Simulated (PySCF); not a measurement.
# C3H7FOSi: core binding energies at several levels of theory, part 3 of 4

PySCF 2.14.0. Atoms count from 0. The steps go on from the part before.

## 6. Core holes by ΔSCF: HF, X2C

The job: settings as JSON, then the geometry in Å.

```
{"job": {"kind": "xps", "xc": "HF"}, "charge": 0, "multiplicity": 1}
C      1.941078     0.203815     1.093671
Si     0.711739    -0.580670    -0.062511
O      0.239339     0.430527    -1.342389
C     -1.161330     0.335567    -1.054401
C     -1.166815    -0.462482     0.265154
F     -1.911586    -1.616140     0.212144
H      1.563936     1.161125     1.483015
H      2.166430    -0.461328     1.941851
H      2.885188     0.399651     0.560322
H      1.172213    -1.934159    -0.492773
H     -1.701429    -0.232271    -1.832705
H     -1.603087     1.344226    -0.983266
H     -1.501684     0.132878     1.131242
```

With the program's defaults for keys left out, this is: delta-SCF UKS HF, pcX-2 on the ionised atom, pcseg-1 elsewhere, spin-free X2C.

The log of the run:

```text
ground state, core basis on atom 0 (C), 154 functions
  cycle   1  E = -581.42049346  |g| = 7.40e-01
  cycle   2  E = -581.51375106  |g| = 4.74e-01
  cycle   3  E = -581.55570874  |g| = 6.93e-02
  cycle   4  E = -581.55735535  |g| = 1.74e-02
  cycle   5  E = -581.55744762  |g| = 5.01e-03
  cycle   6  E = -581.55745587  |g| = 1.53e-03
  cycle   7  E = -581.55745682  |g| = 5.34e-04
  cycle   8  E = -581.55745693  |g| = 1.14e-04
  E(ground) = -581.55745693 Eh
hole in C 1s of atom 0
  cycle   1  E = -570.32544323  |g| = 1.49e+00
  cycle   2  E = -570.69286586  |g| = 7.48e-01
  cycle   3  E = -570.87574973  |g| = 9.71e-02
  cycle   4  E = -570.87969715  |g| = 2.19e-02
  cycle   5  E = -570.88017633  |g| = 1.48e-02
  cycle   6  E = -570.88051348  |g| = 7.73e-03
  cycle   7  E = -570.88064724  |g| = 2.66e-03
  cycle   8  E = -570.88066022  |g| = 9.36e-04
  cycle   9  E = -570.88066159  |g| = 2.38e-04
  E(ion) = -570.88066159 Eh   <S^2> = 0.7831   hole on atom = 1.000   binding energy = 290.530 eV
ground state, core basis on atom 1 (Si), 165 functions
  cycle   1  E = -581.63562562  |g| = 7.70e-02
  cycle   2  E = -581.63597614  |g| = 9.51e-03
  cycle   3  E = -581.63599522  |g| = 3.06e-03
  cycle   4  E = -581.63599781  |g| = 9.29e-04
  cycle   5  E = -581.63599817  |g| = 3.33e-04
  E(ground) = -581.63599817 Eh
hole in Si 1s of atom 1
  cycle   1  E = -512.66964918  |g| = 4.32e+00
  cycle   2  E = -513.59928842  |g| = 1.02e+00
  cycle   3  E = -513.70985313  |g| = 1.26e-01
  cycle   4  E = -513.71482256  |g| = 4.97e-02
  cycle   5  E = -513.71578924  |g| = 1.05e-02
  cycle   6  E = -513.71587155  |g| = 4.09e-03
  cycle   7  E = -513.71589967  |g| = 1.96e-03
  cycle   8  E = -513.71590863  |g| = 1.11e-03
  cycle   9  E = -513.71591175  |g| = 6.00e-04
  cycle  10  E = -513.71591287  |g| = 2.47e-04
  E(ion) = -513.71591287 Eh   <S^2> = 0.7550   hole on atom = 1.000   binding energy = 1848.200 eV
hole in Si 2p of atom 1
  cycle   1  E = -577.38434785  |g| = 1.21e+00
  cycle   2  E = -577.66050015  |g| = 4.26e-01
  cycle   3  E = -577.69979815  |g| = 5.49e-02
  cycle   4  E = -577.70103100  |g| = 2.63e-02
  cycle   5  E = -577.70139361  |g| = 8.32e-03
  cycle   6  E = -577.70147414  |g| = 3.91e-03
  cycle   7  E = -577.70150555  |g| = 1.82e-03
  cycle   8  E = -577.70151305  |g| = 9.33e-04
  cycle   9  E = -577.70151496  |g| = 4.06e-04
  E(ion) = -577.70151496 Eh   <S^2> = 0.7593   hole on atom = 1.002   binding energy = 107.063 eV
  2p3/2 = 106.875 eV   2p1/2 = 107.470 eV
ground state, core basis on atom 2 (O), 154 functions
  cycle   1  E = -581.59403862  |g| = 3.87e-02
  cycle   2  E = -581.59419931  |g| = 9.28e-03
  cycle   3  E = -581.59421321  |g| = 5.06e-03
  cycle   4  E = -581.59421774  |g| = 6.94e-04
  cycle   5  E = -581.59421796  |g| = 2.73e-04
  E(ground) = -581.59421796 Eh
hole in O 1s of atom 2
  cycle   1  E = -561.03558895  |g| = 2.21e+00
  cycle   2  E = -561.54705765  |g| = 1.20e+00
  cycle   3  E = -561.85802432  |g| = 1.10e-01
  cycle   4  E = -561.86154682  |g| = 2.25e-02
  cycle   5  E = -561.86192785  |g| = 1.23e-02
  cycle   6  E = -561.86209726  |g| = 4.53e-03
  cycle   7  E = -561.86212666  |g| = 1.39e-03
  cycle   8  E = -561.86212872  |g| = 6.44e-04
  cycle   9  E = -561.86212911  |g| = 2.35e-04
  E(ion) = -561.86212911 Eh   <S^2> = 0.7705   hole on atom = 1.000   binding energy = 536.937 eV
ground state, core basis on atom 3 (C), 154 functions
  cycle   1  E = -581.56343812  |g| = 5.38e-02
  cycle   2  E = -581.56374146  |g| = 3.34e-02
  cycle   3  E = -581.56393836  |g| = 3.98e-03
  cycle   4  E = -581.56394255  |g| = 5.87e-04
  cycle   5  E = -581.56394274  |g| = 2.44e-04
  E(ground) = -581.56394274 Eh
hole in C 1s of atom 3
  cycle   1  E = -570.26762692  |g| = 1.49e+00
  cycle   2  E = -570.59314017  |g| = 8.34e-01
  cycle   3  E = -570.81304755  |g| = 1.41e-01
  cycle   4  E = -570.82066690  |g| = 4.54e-02
  cycle   5  E = -570.82177040  |g| = 2.01e-02
  cycle   6  E = -570.82245182  |g| = 1.28e-02
  cycle   7  E = -570.82295765  |g| = 5.80e-03
  cycle   8  E = -570.82306171  |g| = 2.40e-03
  cycle   9  E = -570.82307561  |g| = 1.19e-03
  cycle  10  E = -570.82307871  |g| = 6.38e-04
  cycle  11  E = -570.82307957  |g| = 2.93e-04
  E(ion) = -570.82307957 Eh   <S^2> = 0.8057   hole on atom = 1.000   binding energy = 292.274 eV
ground state, core basis on atom 4 (C), 154 functions
  cycle   1  E = -581.56690618  |g| = 3.48e-02
  cycle   2  E = -581.56707922  |g| = 7.10e-03
  cycle   3  E = -581.56709048  |g| = 3.64e-03
  cycle   4  E = -581.56709337  |g| = 7.24e-04
  cycle   5  E = -581.56709360  |g| = 3.21e-04
  E(ground) = -581.56709360 Eh
hole in C 1s of atom 4
  cycle   1  E = -570.26148516  |g| = 1.49e+00
  cycle   2  E = -570.58471250  |g| = 8.58e-01
  cycle   3  E = -570.81425435  |g| = 1.54e-01
  cycle   4  E = -570.82273427  |g| = 4.90e-02
  cycle   5  E = -570.82389200  |g| = 1.88e-02
  cycle   6  E = -570.82449026  |g| = 1.18e-02
  cycle   7  E = -570.82484720  |g| = 6.51e-03
  cycle   8  E = -570.82495515  |g| = 3.07e-03
  cycle   9  E = -570.82497707  |g| = 1.60e-03
  cycle  10  E = -570.82498229  |g| = 8.91e-04
  cycle  11  E = -570.82498430  |g| = 3.36e-04
  E(ion) = -570.82498430 Eh   <S^2> = 0.7995   hole on atom = 1.000   binding energy = 292.308 eV
ground state, core basis on atom 5 (F), 154 functions
  cycle   1  E = -581.61238931  |g| = 4.06e-02
  cycle   2  E = -581.61251200  |g| = 1.09e-02
  cycle   3  E = -581.61252979  |g| = 5.41e-03
  cycle   4  E = -581.61253456  |g| = 7.86e-04
  cycle   5  E = -581.61253490  |g| = 2.82e-04
  E(ground) = -581.61253490 Eh
hole in F 1s of atom 5
  cycle   1  E = -555.30551994  |g| = 2.56e+00
  cycle   2  E = -555.97449088  |g| = 1.17e+00
  cycle   3  E = -556.20016285  |g| = 8.61e-02
  cycle   4  E = -556.20220252  |g| = 2.13e-02
  cycle   5  E = -556.20244758  |g| = 1.15e-02
  cycle   6  E = -556.20252932  |g| = 3.99e-03
  cycle   7  E = -556.20254067  |g| = 1.38e-03
  cycle   8  E = -556.20254242  |g| = 5.24e-04
  cycle   9  E = -556.20254286  |g| = 1.92e-04
  E(ion) = -556.20254286 Eh   <S^2> = 0.7618   hole on atom = 1.000   binding energy = 691.441 eV
```

Wall time 37 s (1 thread of Arm Neoverse V1, shared host); peak memory 0.57 GiB.

The holes in one table. −ε is the ground-state orbital energy:

| hole | stands for | environment | ΔSCF (eV; 2p as the shell's mean) | −ε (eV) | ⟨S²⟩ |
| --- | --- | --- | --- | --- | --- |
| C1s on C0 | C0 | methyl carbon bonded to Si | 290.53 | 305.6 | 0.783 |
| Si1s on Si1 | Si1 | silicon bonded to 2 C, O, H, in a 4-membered ring | 1848.20 | 1876.7 | 0.755 |
| Si2p on Si1 | Si1 | silicon bonded to 2 C, O, H, in a 4-membered ring | 107.07 | 115.7 | 0.759 |
| O1s on O2 | O2 | oxygen bonded to C, Si, in a 4-membered ring | 536.94 | 559.4 | 0.770 |
| C1s on C3 | C3 | sp3 CH2 bonded to O | 292.27 | 307.4 | 0.806 |
| C1s on C4 | C4 | sp3 CH bonded to F and Si | 292.31 | 307.6 | 0.799 |
| F1s on F5 | F5 | fluorine on an sp3 carbon | 691.44 | 715.9 | 0.762 |

With the spin-orbit splitting: Si1 2p3/2 106.87, 2p1/2 107.47 eV. The table gives each 2p level as the mean over the whole 2p shell (two parts 2p3/2, one part 2p1/2), which differs a little from the single hole in the log.

## 7. Core holes by ΔSCF: SCAN, X2C

The job, as its differences from that of step 6:

```diff
@@ -1,2 +1,2 @@
-{"job": {"kind": "xps", "xc": "HF"}, "charge": 0, "multiplicity": 1}
+{"job": {"kind": "xps", "basis": "pcX-1"}, "charge": 0, "multiplicity": 1}
 C      1.941078     0.203815     1.093671
```

With the program's defaults for keys left out, this is: delta-SCF UKS SCAN, pcX-1 on the ionised atom, pcseg-1 elsewhere, spin-free X2C.

The log of the run:

```text
ground state, core basis on atom 0 (C), 133 functions
  cycle   1  E = -583.51334464  |g| = 7.90e-01
  cycle   2  E = -583.20495192  |g| = 1.47e+00
  cycle   3  E = -583.62817170  |g| = 2.11e-01
  cycle   4  E = -583.63725557  |g| = 6.37e-02
  cycle   5  E = -583.63802933  |g| = 1.90e-02
  cycle   6  E = -583.63808543  |g| = 8.13e-03
  cycle   7  E = -583.63809841  |g| = 9.11e-04
  cycle   8  E = -583.63809822  |g| = 4.76e-04
  E(ground) = -583.67706701 Eh
hole in C 1s of atom 0
  cycle   1  E = -572.39590005  |g| = 1.50e+00
  cycle   2  E = -571.80430295  |g| = 1.73e+00
  cycle   3  E = -572.90002507  |g| = 3.72e-01
  cycle   4  E = -572.93121990  |g| = 2.62e-01
  cycle   5  E = -572.95734770  |g| = 6.80e-02
  cycle   6  E = -572.95879208  |g| = 2.98e-02
  cycle   7  E = -572.95919649  |g| = 4.05e-03
  cycle   8  E = -572.95920430  |g| = 2.86e-03
  cycle   9  E = -572.95920679  |g| = 1.15e-03
  cycle  10  E = -572.95920839  |g| = 4.15e-04
  E(ion) = -572.99720233 Eh   <S^2> = 0.7667   hole on atom = 1.000   binding energy = 290.614 eV
ground state, core basis on atom 1 (Si), 145 functions
  cycle   1  E = -583.73645097  |g| = 1.83e-01
  cycle   2  E = -583.73617792  |g| = 5.70e-02
  cycle   3  E = -583.73602767  |g| = 5.95e-02
  cycle   4  E = -583.73688357  |g| = 1.12e-02
  cycle   5  E = -583.73690095  |g| = 4.68e-03
  cycle   6  E = -583.73690395  |g| = 3.92e-04
  E(ground) = -583.73394651 Eh
hole in Si 1s of atom 1
  cycle   1  E = -514.78845610  |g| = 4.35e+00
  cycle   2  E = -514.80531138  |g| = 2.19e+00
  cycle   3  E = -515.35197231  |g| = 9.89e-01
  cycle   4  E = -515.77496257  |g| = 4.30e-01
  cycle   5  E = -515.82585684  |g| = 1.94e-01
  cycle   6  E = -515.84216210  |g| = 4.80e-02
  cycle   7  E = -515.84282093  |g| = 2.54e-02
  cycle   8  E = -515.84303014  |g| = 6.52e-03
  cycle   9  E = -515.84304858  |g| = 2.06e-03
  cycle  10  E = -515.84305106  |g| = 4.39e-04
  E(ion) = -515.84840960 Eh   <S^2> = 0.7523   hole on atom = 1.000   binding energy = 1847.260 eV
hole in Si 2p of atom 1
  cycle   1  E = -579.44528442  |g| = 1.24e+00
  cycle   2  E = -579.25144144  |g| = 1.18e+00
  cycle   3  E = -579.69031531  |g| = 4.07e-01
  cycle   4  E = -579.75627110  |g| = 1.52e-01
  cycle   5  E = -579.76285207  |g| = 6.55e-02
  cycle   6  E = -579.76471801  |g| = 2.15e-02
  cycle   7  E = -579.76488522  |g| = 5.20e-03
  cycle   8  E = -579.76489232  |g| = 2.70e-03
  cycle   9  E = -579.76489576  |g| = 3.76e-04
  E(ion) = -579.77288759 Eh   <S^2> = 0.7519   hole on atom = 1.002   binding energy = 107.786 eV
  2p3/2 = 107.533 eV   2p1/2 = 108.156 eV
ground state, core basis on atom 2 (O), 133 functions
  cycle   1  E = -583.64183415  |g| = 3.88e-02
  cycle   2  E = -583.64182848  |g| = 3.31e-02
  cycle   3  E = -583.64212758  |g| = 1.02e-02
  cycle   4  E = -583.64213972  |g| = 5.11e-03
  cycle   5  E = -583.64214410  |g| = 8.65e-04
  cycle   6  E = -583.64214511  |g| = 3.08e-04
  E(ground) = -583.67806900 Eh
hole in O 1s of atom 2
  cycle   1  E = -563.05505963  |g| = 2.22e+00
  cycle   2  E = -562.38541998  |g| = 2.29e+00
  cycle   3  E = -563.78534247  |g| = 5.10e-01
  cycle   4  E = -563.84703767  |g| = 2.76e-01
  cycle   5  E = -563.87413123  |g| = 8.26e-02
  cycle   6  E = -563.87601548  |g| = 2.72e-02
  cycle   7  E = -563.87633814  |g| = 5.89e-03
  cycle   8  E = -563.87635465  |g| = 1.46e-03
  cycle   9  E = -563.87635570  |g| = 6.83e-04
  cycle  10  E = -563.87635496  |g| = 2.51e-04
  E(ion) = -563.91405143 Eh   <S^2> = 0.7626   hole on atom = 1.000   binding energy = 537.806 eV
ground state, core basis on atom 3 (C), 133 functions
  cycle   1  E = -583.63856150  |g| = 3.86e-02
  cycle   2  E = -583.63817483  |g| = 5.53e-02
  cycle   3  E = -583.63883574  |g| = 9.30e-03
  cycle   4  E = -583.63884656  |g| = 5.50e-03
  cycle   5  E = -583.63885332  |g| = 5.90e-04
  cycle   6  E = -583.63885317  |g| = 2.38e-04
  E(ground) = -583.67715497 Eh
hole in C 1s of atom 3
  cycle   1  E = -572.33787223  |g| = 1.50e+00
  cycle   2  E = -570.90310806  |g| = 2.21e+00
  cycle   3  E = -572.79473192  |g| = 4.80e-01
  cycle   4  E = -572.85677742  |g| = 3.21e-01
  cycle   5  E = -572.89226494  |g| = 1.03e-01
  cycle   6  E = -572.89580055  |g| = 3.03e-02
  cycle   7  E = -572.89625588  |g| = 9.12e-03
  cycle   8  E = -572.89631522  |g| = 5.36e-03
  cycle   9  E = -572.89633658  |g| = 3.20e-03
  cycle  10  E = -572.89634290  |g| = 1.42e-03
  cycle  11  E = -572.89634423  |g| = 5.05e-04
  cycle  12  E = -572.89634534  |g| = 1.42e-04
  E(ion) = -572.93379433 Eh   <S^2> = 0.7749   hole on atom = 1.000   binding energy = 292.342 eV
ground state, core basis on atom 4 (C), 133 functions
  cycle   1  E = -583.63808290  |g| = 4.88e-02
  cycle   2  E = -583.63759905  |g| = 6.51e-02
  cycle   3  E = -583.63860425  |g| = 4.59e-03
  cycle   4  E = -583.63860593  |g| = 4.07e-03
  cycle   5  E = -583.63860942  |g| = 7.35e-04
  cycle   6  E = -583.63860833  |g| = 2.16e-04
  E(ground) = -583.67666852 Eh
hole in C 1s of atom 4
  cycle   1  E = -572.32692651  |g| = 1.51e+00
  cycle   2  E = -569.12958035  |g| = 2.75e+00
  cycle   3  E = -572.45020464  |g| = 1.05e+00
  cycle   4  E = -572.81887152  |g| = 4.43e-01
  cycle   5  E = -572.88701725  |g| = 1.38e-01
  cycle   6  E = -572.89273157  |g| = 4.98e-02
  cycle   7  E = -572.89375044  |g| = 1.29e-02
  cycle   8  E = -572.89380926  |g| = 7.08e-03
  cycle   9  E = -572.89383637  |g| = 2.28e-03
  cycle  10  E = -572.89384259  |g| = 1.26e-03
  cycle  11  E = -572.89384284  |g| = 4.62e-04
  E(ion) = -572.93243448 Eh   <S^2> = 0.7740   hole on atom = 1.000   binding energy = 292.365 eV
ground state, core basis on atom 5 (F), 133 functions
  cycle   1  E = -583.63495515  |g| = 4.66e-02
  cycle   2  E = -583.63461324  |g| = 5.03e-02
  cycle   3  E = -583.63524317  |g| = 1.18e-02
  cycle   4  E = -583.63527007  |g| = 6.53e-03
  cycle   5  E = -583.63527563  |g| = 8.05e-04
  cycle   6  E = -583.63527687  |g| = 3.23e-04
  E(ground) = -583.67606263 Eh
hole in F 1s of atom 5
  cycle   1  E = -557.30808736  |g| = 2.57e+00
  cycle   2  E = -555.94866647  |g| = 2.56e+00
  cycle   3  E = -557.45883159  |g| = 1.21e+00
  cycle   4  E = -558.12430849  |g| = 4.11e-01
  cycle   5  E = -558.16384654  |g| = 2.15e-01
  cycle   6  E = -558.18144664  |g| = 5.78e-02
  cycle   7  E = -558.18289267  |g| = 7.31e-03
  cycle   8  E = -558.18291535  |g| = 3.58e-03
  cycle   9  E = -558.18292291  |g| = 8.92e-04
  cycle  10  E = -558.18292330  |g| = 2.96e-04
  E(ion) = -558.22938725 Eh   <S^2> = 0.7568   hole on atom = 1.000   binding energy = 692.439 eV
```

It took 43 s on 1 thread of Arm Neoverse V1, shared host; peak memory 0.53 GiB.

The holes in one table. −ε is the ground-state orbital energy:

| hole | stands for | environment | ΔSCF (eV; 2p as the shell's mean) | −ε (eV) | ⟨S²⟩ |
| --- | --- | --- | --- | --- | --- |
| C1s on C0 | C0 | methyl carbon bonded to Si | 290.61 | 273.5 | 0.767 |
| Si1s on Si1 | Si1 | silicon bonded to 2 C, O, H, in a 4-membered ring | 1847.26 | 1794.0 | 0.752 |
| Si2p on Si1 | Si1 | silicon bonded to 2 C, O, H, in a 4-membered ring | 107.74 | 96.8 | 0.752 |
| O1s on O2 | O2 | oxygen bonded to C, Si, in a 4-membered ring | 537.81 | 516.2 | 0.763 |
| C1s on C3 | C3 | sp3 CH2 bonded to O | 292.34 | 275.1 | 0.775 |
| C1s on C4 | C4 | sp3 CH bonded to F and Si | 292.37 | 275.4 | 0.774 |
| F1s on F5 | F5 | fluorine on an sp3 carbon | 692.44 | 665.9 | 0.757 |

With the spin-orbit splitting: Si1 2p3/2 107.53, 2p1/2 108.16 eV. The table gives each 2p level as the mean over the whole 2p shell (two parts 2p3/2, one part 2p1/2), which differs a little from the single hole in the log.

(Continued in part 4 of 4.)
